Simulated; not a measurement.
# TaF4: a closer look at a trial structure, part 3 of 3

The task, for TaF4: see whether it has a gap, which orbitals make up the states near it and how charge is shared and tighten the relaxation.

DFT PBE, scalar-relativistic, plane waves, PAW. The steps go on from the part before.

## (4) A stricter relaxation, on the response runs' mesh and smearing

Contents of input.yaml:

```yaml
crystal:
  lattice:
    - [3.5541739126, 0.0, 0.0]
    - [0.0, 3.5541739126, 0.0]
    - [0.0, 0.0, 6.1775591547]
  atoms:
    - { symbol: Ta, position: [0.0, 0.0, 0.0], spin: 0.55 }
    - { symbol: F, position: [0.5, 0.0, 0.1835258154] }
    - { symbol: F, position: [0.0, 0.5, 0.8164741846] }
    - { symbol: F, position: [0.5, 0.0, 0.8164741846] }
    - { symbol: F, position: [0.0, 0.5, 0.1835258154] }
basis:
  ecutwfc: 420
kpoints:
  mp_grid: { grid: [10, 10, 6] }
hamiltonian:
  xc: pbe
scf:
  occupations: { method: gaussian, width: 0.2 }
output:
  forces: true
  stress: true
  eigenvalues: true
  populations: true
magnetization:
  spin_polarized: true
relax:
  adjacent_minimum: "off"
  f_tol: 0.001
  max_steps: 60
  cell: { stress_tol: 0.01 }
```

The run is started by

```sh
> dft run input.yaml --threads 1 --pin off --max-ram 2048MiB --backend cpu --events-out ev --progress --plain --runs-dir out
```

Standard output:

```text
Warning: RAYON_NUM_THREADS=1 ignored (pool sized by the plan → 1); use --threads N
Engine: dft, x86_64-unknown-linux-gnu
Pseudopotentials: kind: paw
Pseudopotential: Ta, paw, valence charge 13, recommended cutoff 420 eV (normal), Ta.paw
Pseudopotential: F, paw, valence charge 7, recommended cutoff 420 eV (normal), F.paw
Functional definition: PBE
  parameter kappa = 0.804
  parameter beta = 0.06672455060314922
  exchange = pbe_x(kappa = kappa, mu = beta*pi^2/3)
  correlation = pbe_c(beta = beta)
Crystal: 5 atoms, lattice volume = 78.036 Å³
Basis set: ecut = 420 eV, 1521 PW (Γ), exchange–correlation on 48×48×90 points (8 copies of the dense FFT grid, shifted against one another)
Bands: 26, of which v1, the nominal top of the filled ones, is band 21 counted from 1 (20 counted from 0)
Symmetry: 16 space group operations
Space group: P4/mmm (ITA 123), of the structure as read, at distance tolerance 4.3e-5 Å
Magnetic group: BNS 123.339 (UNI 999), of the structure as read, at distance tolerance 4.3e-5 Å
k-points: 84 of 600
Non-local potential: Ta, projectors of the file, l = 0: 3, l = 1: 2, l = 2: 2, l = 3: 1
Non-local potential: F, projectors of the file, l = 0: 2, l = 1: 2, l = 2: 1
PAW form: soft (Blöchl's): semilocal exchange-correlation on the pseudo side does not see the compensation charge
PAW one-centre angular grid: Ta, 590 points (default); XC on 64 Gauss nodes
PAW one-centre angular grid: F, 110 points (default); XC on 64 Gauss nodes
Initial density: superposition of atomic densities (chi_scale 0.1, normalization cell, long waves kept (reshape's long-wave potential 0.34 eV rms))
Starting moments: Σ|m| = 0.55 μB on 1 of 5 sites
Initial wavefunctions: pseudopotential atomic-orbital guess
Functional: x = pbe(κ = 0.804, μ = 0.2195149727645171), c = pbe(β = 0.06672455060314922)
SCF iter   1: F=—  HF=-13170.211496 eV  |F-HF|=—  |Δ(HF+E_count)|=         —  Δρ=4.44e-2 (↑4.44e-2 ↓4.07e-2)  dr2=6.35e0  dr2_m=4.10e-2  M=0.544 μB ∫|m|=0.558 μB  β_m=0.30  ethr=3.10e-3  ⟨swp⟩=5.5  Hψ=20269  notcnv=0
Mixer restart at iter 1: flushing history
preconditioner: auto → none  [metal: Δε(μ)=0.003 eV  Ē_g=13.038 eV  σ=0.200 eV  W_gap=0.01  n_scr=16 (ndim 8)  ℏωp=24.1 eV  f_vac=0.281  D(μ)=2.80/eV (n_scr^D=20)  sad-step TF]
SCF iter   2: F=—  HF=-13169.402049 eV  |F-HF|=—  |Δ(HF+E_count)|=   8.09e-1  Δρ=2.68e-2 (↑2.68e-2 ↓2.20e-2)  dr2=2.69e0  dr2_m=4.00e-2  M=0.644 μB ∫|m|=0.647 μB  β_m=0.50  ethr=3.10e-3  ⟨swp⟩=2.7  Hψ=9245  notcnv=0
SCF iter   3: F=—  HF=-13168.542100 eV  |F-HF|=—  |Δ(HF+E_count)|=   8.60e-1  Δρ=9.63e-3 (↑9.63e-3 ↓4.56e-3)  dr2=5.71e-2  dr2_m=2.15e-2  M=0.867 μB ∫|m|=0.868 μB  β_m=0.53  ethr=3.10e-3  ⟨swp⟩=3.0  Hψ=10562  notcnv=0
SCF iter   4: F=—  HF=-13168.656153 eV  |F-HF|=—  |Δ(HF+E_count)|=         —  Δρ=5.62e-3 (↑5.62e-3 ↓5.47e-3)  dr2=1.45e-2  dr2_m=1.70e-2  M=0.997 μB ∫|m|=1.019 μB  β_m=0.53  ethr=1.39e-4  ⟨swp⟩=2.2  Hψ=7751  notcnv=0
Mixer restart at iter 4: flushing history
SCF iter   5: F=—  HF=-13168.681948 eV  |F-HF|=—  |Δ(HF+E_count)|=   2.58e-2  Δρ=3.01e-3 (↑3.01e-3 ↓2.71e-3)  dr2=2.32e-3  dr2_m=4.62e-3  M=0.999 μB ∫|m|=1.030 μB  β_m=0.73  ethr=3.53e-5  ⟨swp⟩=2.2  Hψ=7468  notcnv=0
SCF iter   6: F=—  HF=-13168.692435 eV  |F-HF|=—  |Δ(HF+E_count)|=   1.05e-2  Δρ=1.34e-3 (↑1.10e-3 ↓1.34e-3)  dr2=3.57e-3  dr2_m=1.04e-4  M=1.000 μB ∫|m|=1.040 μB  β_m=0.57  ethr=5.67e-6  ⟨swp⟩=2.0  Hψ=8052  notcnv=0
SCF iter   7: F=—  HF=-13168.692074 eV  |F-HF|=—  |Δ(HF+E_count)|=   3.61e-4  Δρ=3.10e-4 (↑3.10e-4 ↓1.70e-4)  dr2=2.50e-5  dr2_m=3.14e-5  M=1.000 μB ∫|m|=1.042 μB  β_m=0.66  ethr=5.67e-6  ⟨swp⟩=2.0  Hψ=6968  notcnv=0
SCF iter   8: F=—  HF=-13168.692035 eV  |F-HF|=—  |Δ(HF+E_count)|=   3.87e-5  Δρ=1.14e-4 (↑1.14e-4 ↓8.32e-5)  dr2=2.78e-6  dr2_m=5.59e-6  M=1.000 μB ∫|m|=1.043 μB  β_m=0.82  ethr=6.10e-8  ⟨swp⟩=2.0  Hψ=8393  notcnv=0
SCF iter   9: F=—  HF=-13168.692041 eV  |F-HF|=—  |Δ(HF+E_count)|=   6.06e-6  Δρ=5.12e-5 (↑5.12e-5 ↓1.40e-5)  dr2=2.11e-6  dr2_m=5.15e-7  M=1.000 μB ∫|m|=1.044 μB  β_m=0.77  ethr=6.79e-9  ⟨swp⟩=2.0  Hψ=7767  notcnv=0
SCF iter  10: F=—  HF=-13168.692041 eV  |F-HF|=—  |Δ(HF+E_count)|=   5.32e-8  Δρ=1.28e-5 (↑1.28e-5 ↓3.84e-6)  dr2=6.90e-8  dr2_m=4.25e-8  M=1.000 μB ∫|m|=1.044 μB  β_m=0.78  ethr=5.14e-9  ⟨swp⟩=2.0  Hψ=7075  notcnv=0
SCF iter  11: F=—  HF=-13168.692041 eV  |F-HF|=—  |Δ(HF+E_count)|=   6.06e-8  Δρ=3.55e-6 (↑3.55e-6 ↓1.44e-6)  dr2=4.34e-9  dr2_m=3.78e-9  M=1.000 μB ∫|m|=1.044 μB  β_m=0.89  ethr=1.68e-10  ⟨swp⟩=2.1  Hψ=7550  notcnv=0
SCF iter  12: F=-13168.692041 eV  HF=-13168.692041 eV  |F-HF|=2.46e-10  |Δ(HF+E_count)|=   6.30e-9  Δρ=7.88e-7 (↑7.88e-7 ↓1.82e-7)  dr2=4.31e-10  dr2_m=1.18e-10  M=1.000 μB ∫|m|=1.044 μB  ethr=1.06e-11  ⟨swp⟩=1.9  Hψ=14175  notcnv=0
SCF 1 converged in 12 iterations: F = -13168.692041 eV  dr2 = 4.31e-10
relax step   1: F+E_penalty+E_count = -13168.69204106 eV  Δ(F+E_penalty+E_count) = +0.000e0 eV  max|allowed force component| = 2.020e-2 eV/Å  Δτ_max = 0.0000 Å  P = +0.021 GPa  Ω = 78.036 Å³  (12 SCF iters, dr2 threshold 1.00e-7 eV, accepted)
[... from here on, the SCF cycles and remarks between the steps are left out ...]
relax step   2: F+E_penalty+E_count = -13168.69283382 eV  Δ(F+E_penalty+E_count) = -7.928e-4 eV  max|allowed force component| = 1.059e-2 eV/Å  Δτ_max = 0.0035 Å  P = +0.016 GPa  Ω = 77.848 Å³  energy of the carried Pulay correction = +7.449e-4 eV  (6 SCF iters, dr2 threshold 4.79e-8 eV, accepted)
relax step   3: F+E_penalty+E_count = -13168.69280643 eV  Δ(F+E_penalty+E_count) = +2.739e-5 eV  max|allowed force component| = 1.429e-3 eV/Å  Δτ_max = 0.0002 Å  P = -0.010 GPa  Ω = 77.864 Å³  energy of the carried Pulay correction = +6.813e-4 eV  (6 SCF iters, dr2 threshold 3.82e-8 eV, accepted)
relax step   4: F+E_penalty+E_count = -13168.69325602 eV  Δ(F+E_penalty+E_count) = -4.496e-4 eV  max|allowed force component| = 2.657e-3 eV/Å  Δτ_max = 0.0014 Å  P = +0.026 GPa  Ω = 77.752 Å³  energy of the carried Pulay correction = +1.124e-3 eV  (6 SCF iters, dr2 threshold 3.02e-9 eV, accepted)
relax step   5: F+E_penalty+E_count = -13168.69323921 eV  Δ(F+E_penalty+E_count) = +1.681e-5 eV  max|allowed force component| = 3.249e-5 eV/Å  Δτ_max = 0.0002 Å  P = -0.001 GPa  Ω = 77.756 Å³  energy of the carried Pulay correction = +1.106e-3 eV  (5 SCF iters, dr2 threshold 1.82e-9 eV, accepted)
relax step   6: F+E_penalty+E_count = -13168.69225337 eV  Δ(F+E_penalty+E_count) = +9.858e-4 eV  max|allowed force component| = 6.796e-5 eV/Å  Δτ_max = 0.0000 Å  P = -0.030 GPa  Ω = 77.756 Å³  stress off target by 5.24e-2 GPa  SCF on the basis re-selected at this cell (its energy is not comparable with the rows above)  (6 SCF iters)
relax step   7: F+E_penalty+E_count = -13168.69312886 eV  Δ(F+E_penalty+E_count) = -8.755e-4 eV  max|allowed force component| = 1.956e-4 eV/Å  Δτ_max = 0.0031 Å  P = -0.014 GPa  Ω = 77.544 Å³  energy of the carried Pulay correction = +8.274e-4 eV  (6 SCF iters, dr2 threshold 6.86e-9 eV, accepted)
relax step   8: F+E_penalty+E_count = -13168.69357810 eV  Δ(F+E_penalty+E_count) = -4.492e-4 eV  max|allowed force component| = 1.274e-4 eV/Å  Δτ_max = 0.0016 Å  P = -0.002 GPa  Ω = 77.431 Å³  energy of the carried Pulay correction = +1.267e-3 eV  (7 SCF iters, dr2 threshold 9.86e-10 eV, accepted)
relax step   9: F+E_penalty+E_count = -13168.69376481 eV  Δ(F+E_penalty+E_count) = -1.867e-4 eV  max|allowed force component| = 1.932e-5 eV/Å  Δτ_max = 0.0007 Å  P = +0.000 GPa  Ω = 77.382 Å³  energy of the carried Pulay correction = +1.452e-3 eV  (9 SCF iters, accepted)
relax step  10: F+E_penalty+E_count = -13168.69238561 eV  Δ(F+E_penalty+E_count) = +1.379e-3 eV  max|allowed force component| = 7.650e-5 eV/Å  Δτ_max = 0.0000 Å  P = -0.020 GPa  Ω = 77.382 Å³  stress off target by 4.81e-2 GPa  SCF on the basis re-selected at this cell (its energy is not comparable with the rows above)  (7 SCF iters)
relax step  11: F+E_penalty+E_count = -13168.69380192 eV  Δ(F+E_penalty+E_count) = -1.416e-3 eV  max|allowed force component| = 8.656e-4 eV/Å  Δτ_max = 0.0052 Å  P = -0.006 GPa  Ω = 77.031 Å³  energy of the carried Pulay correction = +1.358e-3 eV  (7 SCF iters, dr2 threshold 5.79e-9 eV, accepted)
relax step  12: F+E_penalty+E_count = -13168.69405012 eV  Δ(F+E_penalty+E_count) = -2.482e-4 eV  max|allowed force component| = 7.699e-4 eV/Å  Δτ_max = 0.0010 Å  P = +0.001 GPa  Ω = 76.966 Å³  energy of the carried Pulay correction = +1.605e-3 eV  (7 SCF iters, dr2 threshold 2.51e-10 eV, accepted)
relax step  13: F+E_penalty+E_count = -13168.69240318 eV  Δ(F+E_penalty+E_count) = +1.647e-3 eV  max|allowed force component| = 8.890e-4 eV/Å  Δτ_max = 0.0000 Å  P = -0.011 GPa  Ω = 76.966 Å³  stress off target by 5.15e-2 GPa  SCF on the basis re-selected at this cell (its energy is not comparable with the rows above)  (7 SCF iters)
relax step  14: F+E_penalty+E_count = -13168.69405459 eV  Δ(F+E_penalty+E_count) = -1.651e-3 eV  max|allowed force component| = 2.366e-3 eV/Å  Δτ_max = 0.0061 Å  P = +0.007 GPa  Ω = 76.554 Å³  energy of the carried Pulay correction = +1.606e-3 eV  (7 SCF iters, dr2 threshold 6.64e-9 eV, accepted)
relax step  15: F+E_penalty+E_count = -13168.69383964 eV  Δ(F+E_penalty+E_count) = +2.150e-4 eV  max|allowed force component| = 1.229e-4 eV/Å  Δτ_max = 0.0008 Å  P = +0.000 GPa  Ω = 76.610 Å³  energy of the carried Pulay correction = +1.389e-3 eV  (6 SCF iters, dr2 threshold 2.24e-9 eV, accepted)
relax step  16: F+E_penalty+E_count = -13168.69248912 eV  Δ(F+E_penalty+E_count) = +1.351e-3 eV  max|allowed force component| = 2.226e-4 eV/Å  Δτ_max = 0.0000 Å  P = -0.010 GPa  Ω = 76.610 Å³  stress off target by 3.96e-2 GPa  SCF on the basis re-selected at this cell (its energy is not comparable with the rows above)  (7 SCF iters)
relax step  17: F+E_penalty+E_count = -13168.69380893 eV  Δ(F+E_penalty+E_count) = -1.320e-3 eV  max|allowed force component| = 7.170e-4 eV/Å  Δτ_max = 0.0049 Å  P = +0.006 GPa  Ω = 76.284 Å³  energy of the carried Pulay correction = +1.286e-3 eV  (7 SCF iters, dr2 threshold 3.91e-9 eV, accepted)
relax step  18: F+E_penalty+E_count = -13168.69370586 eV  Δ(F+E_penalty+E_count) = +1.031e-4 eV  max|allowed force component| = 6.098e-6 eV/Å  Δτ_max = 0.0004 Å  P = -0.000 GPa  Ω = 76.311 Å³  energy of the carried Pulay correction = +1.182e-3 eV  (8 SCF iters, accepted)
relax step  19: F+E_penalty+E_count = -13168.69262309 eV  Δ(F+E_penalty+E_count) = +1.083e-3 eV  max|allowed force component| = 3.486e-5 eV/Å  Δτ_max = 0.0000 Å  P = -0.009 GPa  Ω = 76.311 Å³  stress off target by 3.24e-2 GPa  SCF on the basis re-selected at this cell (its energy is not comparable with the rows above)  (7 SCF iters)
relax step  20: F+E_penalty+E_count = -13168.69370323 eV  Δ(F+E_penalty+E_count) = -1.080e-3 eV  max|allowed force component| = 5.785e-4 eV/Å  Δτ_max = 0.0041 Å  P = +0.003 GPa  Ω = 76.043 Å³  energy of the carried Pulay correction = +1.055e-3 eV  (7 SCF iters, dr2 threshold 2.62e-9 eV, accepted)
relax step  21: F+E_penalty+E_count = -13168.69264898 eV  Δ(F+E_penalty+E_count) = +1.054e-3 eV  max|allowed force component| = 4.953e-4 eV/Å  Δτ_max = 0.0000 Å  P = -0.005 GPa  Ω = 76.043 Å³  stress off target by 2.21e-2 GPa  SCF on the basis re-selected at this cell (its energy is not comparable with the rows above)  (7 SCF iters)
relax step  22: F+E_penalty+E_count = -13168.69350526 eV  Δ(F+E_penalty+E_count) = -8.563e-4 eV  max|allowed force component| = 3.195e-4 eV/Å  Δτ_max = 0.0032 Å  P = +0.002 GPa  Ω = 75.832 Å³  energy of the carried Pulay correction = +8.393e-4 eV  (7 SCF iters, dr2 threshold 1.22e-9 eV, accepted)
relax step  23: F+E_penalty+E_count = -13168.69268296 eV  Δ(F+E_penalty+E_count) = +8.223e-4 eV  max|allowed force component| = 2.628e-4 eV/Å  Δτ_max = 0.0000 Å  P = -0.004 GPa  Ω = 75.832 Å³  stress off target by 2.03e-2 GPa  SCF on the basis re-selected at this cell (its energy is not comparable with the rows above)  (6 SCF iters)
relax step  24: F+E_penalty+E_count = -13168.69338718 eV  Δ(F+E_penalty+E_count) = -7.042e-4 eV  max|allowed force component| = 2.406e-4 eV/Å  Δτ_max = 0.0027 Å  P = +0.001 GPa  Ω = 75.659 Å³  energy of the carried Pulay correction = +6.923e-4 eV  (7 SCF iters, dr2 threshold 1.03e-9 eV, accepted)
Step cancelled. What follows is not a result of the run: it is the report of the last solve that finished, which converged after 7 SCF iterations.
Magnetization: 0.9999 μB (20.9999 up, 20.0001 down)
Absolute magnetization: 1.0462 μB (∫|ρ↑−ρ↓|, with the PAW one-centre terms)
Spin contamination: 0.0025 ħ² per cell (⟨S²⟩ above its minimum at these occupations)
Per-site moments (μB) at R_I (Å): [(0.5021768151616881, 0.8696224184067601), (0.004540546007796024, 0.8696224184067605), (0.004540546007795792, 0.8696224184067601), (0.004540546007796072, 0.8696224184067601), (0.00454054600779572, 0.8696224184067605)]
Free energy (F): -13168.693387 eV
Harris-Foulkes:  -13168.693387 eV  (|F-HF|=9.09e-11)
Internal energy: -13168.652937 eV  (E = F + TS)
E sigma→0 (E₀):  -13168.673162 eV
Entropy (-TS):   -0.040450 eV (-8.090 meV/atom)
Fermi energy:    6.110140 eV
--- Per-component energies (eV) ---
  E_band       = -483.181688
  E_kinetic    = 1188.720939
  E_local      = -4724.401735  (includes V_loc(G=0)·N_el)
  E_nonlocal   = 306.149233
  E_hartree    = 1866.252439
  E_xc         = -535.439541
  E_vxc        = -610.272114  (∫ρ·V_xc dr)
  E_paw        = -9197.798436  (= ΣΔE_a)
  E_vpaw       = -375.891674  (= ΣTr[D̂ρ^β])
  E_aug_tail   = 0.008734  (compensation charges beyond the density's cutoff)
  E_ewald      = -2072.144569
  E_smearing   = -0.040450  (= −TS)
  E_closure    = -0.000000  (closes the sum)
  Σ components = -13168.693387   (vs F -13168.693387, Δ=0.00e0)
--- Forces (eV/Å), atoms counted from 1 ---
  atom   1  Ta    -0.00000000     0.00000000     0.00000000
  atom   2  F     -0.00000000    -0.00000000     0.00024060
  atom   3  F     -0.00000000    -0.00000000    -0.00024060
  atom   4  F      0.00000000     0.00000000    -0.00024060
  atom   5  F      0.00000000     0.00000000     0.00024060
  max |Σ_I F_I| component: 2.60e-18 eV/Å
--- Stress (GPa, compression-positive) ---
       -0.638863      -0.000000       0.000000
       -0.000000      -0.638863      -0.000000
        0.000000      -0.000000      -0.632097
  P = ⅓ Tr σ = -0.6366 GPa (-6.366 kbar)
--- Band table (eV; the first three rows and the last of 168) ---
  k-point 0 ↑: bands = ["-64.8220", "-31.3665", "-31.3665", "-31.2805", "-20.1756", "-19.2941", "-18.9975", "-18.4319", "-3.0082", "-3.0082", "-2.9501", "-2.0502", "-1.5187", "-1.5187", "0.4624", "0.5355", "0.5355", "0.8212", "0.8212", "1.1053", "5.6675", "5.9932", "9.0074", "9.7992", "10.5908", "10.5908"]
[... 3 lines left out ...]
End of that report.
Error: SIGTERM received: cancelled by the caller after 24 completed ionic steps
```

Run time: 5.4 min. Hardware: 1 thread of Intel Xeon Platinum 8488C (Sapphire Rapids), shared host.

It was stopped at the time limit.

## (5) Summary of results

The summary covers parts 1 to 3.

| quantity | value |
| --- | --- |
| gap | none (metal) |
| states at the Fermi level | 3.17 per eV per cell |
| Bader charges | Ta +2.74, F -0.68 e |

**Reading.** It comes out metallic. Of the projected weight within 0.25 eV of the Fermi level, the largest part is Ta 5d (87 %). Charge transfer between the atoms is strong (Bader charges up to 2.7 e). These runs have no spin-orbit coupling; with Ta it would split and shift bands. Other magnetic orders were not searched.
